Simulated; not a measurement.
# Al2SO2: the cost of one run

Program: an electronic-structure code. Level of theory: DFT PBE, scalar-relativistic, plane waves, PAW. These are calculated values, not measurements.

1 further run of the same task is left out (set aside as unsound or not needed).

**1. The starting structure**

Symmetry: P-3m1, No. 164, trigonal system. The conventional cell has a = 3.073 Å, b = 3.073 Å, c = 7.664 Å, α = 90.00°, β = 90.00°, γ = 120.00°. Around Al (site symmetry 3m) lie 3 O at 1.88 Å and 3 S at 2.49 Å. Around S (site symmetry -3m) lie 6 Al at 2.49 Å. O (site symmetry 3m) has 3 Al at 1.88 Å as nearest neighbours.

Coordinates:

```cif
data_structure
_symmetry_space_group_name_H-M 'P 1'
_symmetry_Int_Tables_number 1
_cell_length_a 3.0733
_cell_length_b 3.0733
_cell_length_c 7.6636
_cell_angle_alpha 90.000
_cell_angle_beta 90.000
_cell_angle_gamma 120.000
_cell_volume 62.68
loop_
_atom_site_label
_atom_site_type_symbol
_atom_site_fract_x
_atom_site_fract_y
_atom_site_fract_z
_atom_site_occupancy
Al1 Al 0.66667 0.33333 0.77199 1
Al2 Al 0.33333 0.66667 0.22801 1
S1 S 0.00000 0.00000 0.00000 1
O1 O 0.33333 0.66667 0.68966 1
O2 O 0.66667 0.33333 0.31034 1
```

The cell was made up by rule, so the compound may not exist in this form.

This cell was relaxed beforehand with the same method: volume 12.54 Å³/atom, gap on the mesh 0.85 eV.

It is a trial structure (swap of Y by Al in Y2SO2), so another structure or a mixture of phases may lie lower.

**2. Band transport**

File input.yaml:

```yaml
crystal:
  lattice:
    - [3.0732607849, 0.0, 0.0]
    - [-1.5366303924, 2.6615219122, 0.0]
    - [0.0, 0.0, 7.6635675119]
  atoms:
    - { symbol: Al, position: [0.6666666667, 0.3333333333, 0.7719886845] }
    - { symbol: Al, position: [0.3333333333, 0.6666666667, 0.2280113155] }
    - { symbol: S, position: [0.0, 0.0, 0.0] }
    - { symbol: O, position: [0.3333333333, 0.6666666667, 0.6896631504] }
    - { symbol: O, position: [0.6666666667, 0.3333333333, 0.3103368496] }
basis:
  ecutwfc: 420
kpoints:
  mp_grid: { grid: [12, 12, 4] }
hamiltonian:
  xc: pbe
scf:
  occupations: { method: gaussian, width: 0.02 }
output:
  eigenvalues: true
  states_by_energy: {}
checkpoint:
  read: start.run
  write: ck
  compress: false
  write_wavefunctions: false
  write_every: 100000
```

Q: Estimate wall time and peak memory on 1 thread of an Arm CPU, shared host.

About 6 min, with a peak of 1.1 GiB.
